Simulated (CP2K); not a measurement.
**SnCl2 (SMILES [Cl][Sn][Cl]) at GFN1-xTB**

What is the vertical singlet–triplet gap of SnCl2 at GFN1-xTB? 

Program for the calculation: CP2K 2026.2.

2 further runs of the same task are left out: 2 set aside as unsound or not needed.

### Step 1. The molecule

SnCl2 has 3 atoms, charge 0, and is taken as a singlet. As SMILES, `[Cl][Sn][Cl]`. The shape is that of a PBE0-D4/def2-TZVP optimisation.

Bond lengths: Cl1–Sn2 2.363 Å, Sn2–Cl3 2.363 Å. Angles: Cl1–Sn2–Cl3 98.4°.

### Step 2. A single-point energy at GFN1-xTB

The input, molecule.inp:

```
&GLOBAL
  PROJECT molecule
  RUN_TYPE ENERGY
  PRINT_LEVEL MEDIUM
&END GLOBAL

&FORCE_EVAL
  METHOD Quickstep
  &DFT
    &QS
      METHOD XTB
      EPS_DEFAULT 1.0E-10
      &XTB
        GFN_TYPE 1
        CHECK_ATOMIC_CHARGES F
      &END XTB
    &END QS
    &POISSON
      PERIODIC NONE
      POISSON_SOLVER ANALYTIC
    &END POISSON
    &SCF
      SCF_GUESS ATOMIC
      EPS_SCF 1.0E-06
      MAX_SCF 100
      ADDED_MOS 8
      &DIAGONALIZATION
        ALGORITHM STANDARD
      &END DIAGONALIZATION
      &MIXING
        METHOD BROYDEN_MIXING
        ALPHA 0.2
        NBUFFER 8
      &END MIXING
    &END SCF
    &PRINT
      &MOMENTS
        PERIODIC F
        REFERENCE COM
        MAX_MOMENT 1
      &END MOMENTS
      &MO ON
        ENERGIES T
        OCCUPATION_NUMBERS T
        NDIGITS 6
        &EACH
          QS_SCF 0
        &END EACH
        ADD_LAST NUMERIC
      &END MO
      &HIRSHFELD OFF
      &END HIRSHFELD
    &END PRINT
  &END DFT
  &SUBSYS
    &CELL
      ABC 14 15 13.1
      PERIODIC NONE
    &END CELL
    &COORD
      UNIT bohr
      Cl     2.1811219     2.3067887     1.4286330
      Sn    -1.5059227     0.9805789    -0.7116709
      Cl    -0.6957972    -3.4100108    -0.7419065
    &END COORD
    &TOPOLOGY
      &CENTER_COORDINATES
      &END CENTER_COORDINATES
    &END TOPOLOGY
  &END SUBSYS
&END FORCE_EVAL
```

Run with:

```
OMP_NUM_THREADS=1 cp2k.psmp -i molecule.inp -o molecule.out
```

The log of the run:

```text
CP2K| version string:                                       CP2K version 2026.2
[...]
 GLOBAL| Method name                                                        CP2K
[...]
 GLOBAL| Run type                                                         ENERGY
[...]
                             - Atoms:                                          3
[...]
                             - Spherical basis functions:                     27
[...]
 Number of electrons:                                                         18
[...]
     1 NoMix/Diag. 0.20E+00    0.0     0.22599646       -11.0680618967 -1.11E+01
[...]
    10 Broy./Diag. 0.20E+00    0.0     0.00000049       -11.0926168768 -1.37E-05
  *** SCF run converged in    10 steps ***
[...]
 TB_DIPOLE| Moment [Debye]         -2.86588908       1.95307709      -1.34464540
 TB_DIPOLE| Derivative [a.u.]       0.00000000       0.00000000       0.00000000
[...]
 ENERGY| Total FORCE_EVAL ( QS ) energy [hartree]            -11.092616876777576
[...]
```

It took 1.3 s on 1 thread of Intel Xeon at 2.70GHz, shared host; peak memory 0.19 GiB.

### Step 3. The triplet at the same level

The input, calc.inp:

```
&GLOBAL
    PROJECT calc
    RUN_TYPE ENERGY
    PRINT_LEVEL MEDIUM
&END GLOBAL
&FORCE_EVAL
    METHOD QS
    &DFT
        MULTIPLICITY 3
        UKS T
        &QS
            METHOD XTB
            EPS_DEFAULT 1.0E-10
            &XTB
                GFN_TYPE 1
                CHECK_ATOMIC_CHARGES F
            &END XTB
        &END QS
        &POISSON
            PERIODIC NONE
            POISSON_SOLVER ANALYTIC
        &END POISSON
        # self-consistent field
        &SCF
            SCF_GUESS ATOMIC
            EPS_SCF 1.0E-06
            MAX_SCF 100
            ADDED_MOS 8
            &DIAGONALIZATION
                ALGORITHM STANDARD
            &END DIAGONALIZATION
            &MIXING
                METHOD BROYDEN_MIXING
                ALPHA 0.2
                NBUFFER 8
            &END MIXING
        &END SCF
        &PRINT
            &MOMENTS
                PERIODIC F
                REFERENCE COM
                MAX_MOMENT 1
            &END MOMENTS
            &MO ON
                ENERGIES T
                OCCUPATION_NUMBERS T
                NDIGITS 6
                &EACH
                    QS_SCF 0
                &END EACH
                ADD_LAST NUMERIC
            &END MO
            &HIRSHFELD OFF
            &END HIRSHFELD
        &END PRINT
    &END DFT
    &SUBSYS
        # box in angstrom
        &CELL
            ABC 14 15 13.1
            PERIODIC NONE
        &END CELL
        &COORD
            UNIT bohr
            Cl     2.1811219     2.3067887     1.4286330
            Sn    -1.5059227     0.9805789    -0.7116709
            Cl    -0.6957972    -3.4100108    -0.7419065
        &END COORD
        &TOPOLOGY
            &CENTER_COORDINATES
            &END CENTER_COORDINATES
        &END TOPOLOGY
    &END SUBSYS
&END FORCE_EVAL
```

Run with:

```
OMP_NUM_THREADS=1 cp2k.psmp -i calc.inp > calc.out 2>&1
```

The log of the run:

```text
CP2K| version string:                                       CP2K version 2026.2
[...]
 GLOBAL| Method name                                                        CP2K
[...]
 GLOBAL| Run type                                                         ENERGY
[...]
                             - Atoms:                                          3
[...]
                             - Spherical basis functions:                     27
[...]
 Number of electrons:                                                         10
[...]
     1 NoMix/Diag. 0.20E+00    0.0     0.02853256       -10.9248347011 -1.09E+01
[...]
    11 Broy./Diag. 0.20E+00    0.0     0.00000068       -10.9256660573 -1.49E-06
  *** SCF run converged in    11 steps ***
[...]
 TB_DIPOLE| Moment [Debye]         -0.66154662       0.45085626      -0.31038885
 TB_DIPOLE| Derivative [a.u.]       0.00000000       0.00000000       0.00000000
[...]
 ENERGY| Total FORCE_EVAL ( QS ) energy [hartree]            -10.925666057264767
[...]
```

It took 1.6 s on 1 thread of Intel Xeon at 2.70GHz, shared host; peak memory 0.19 GiB.

### Step 4. Results

Level: GFN1-xTB.

```
                                          quantity         value
                             singlet: total energy  -11.09262 Eh
singlet: dipole moment (from atomic charges alone)        3.72 D
                              singlet: HOMO energy     -12.40 eV
                              singlet: LUMO energy      -8.26 eV
                            singlet: HOMO–LUMO gap       4.14 eV
                        singlet: dispersion energy  -3.12 kJ/mol
                             triplet: total energy  -10.92567 Eh
triplet: dipole moment (from atomic charges alone)        0.86 D
       triplet: HOMO energy (highest over α and β)      -7.28 eV
                        triplet: dispersion energy  -3.12 kJ/mol
  vertical energy of the triplet above the singlet      4.543 eV
```

In words: The method runs without spin polarisation, so open shells lack the exchange term that lowers high spin: such gaps come out too high and can have the wrong sign. At this shape the triplet lies 4.54 eV (105 kcal/mol) above the singlet. The dipole (singlet) comes from point charges on the atoms alone, without atomic dipoles, so it is partial. The dipole (triplet) comes from point charges on the atoms alone, without atomic dipoles, so it is partial.
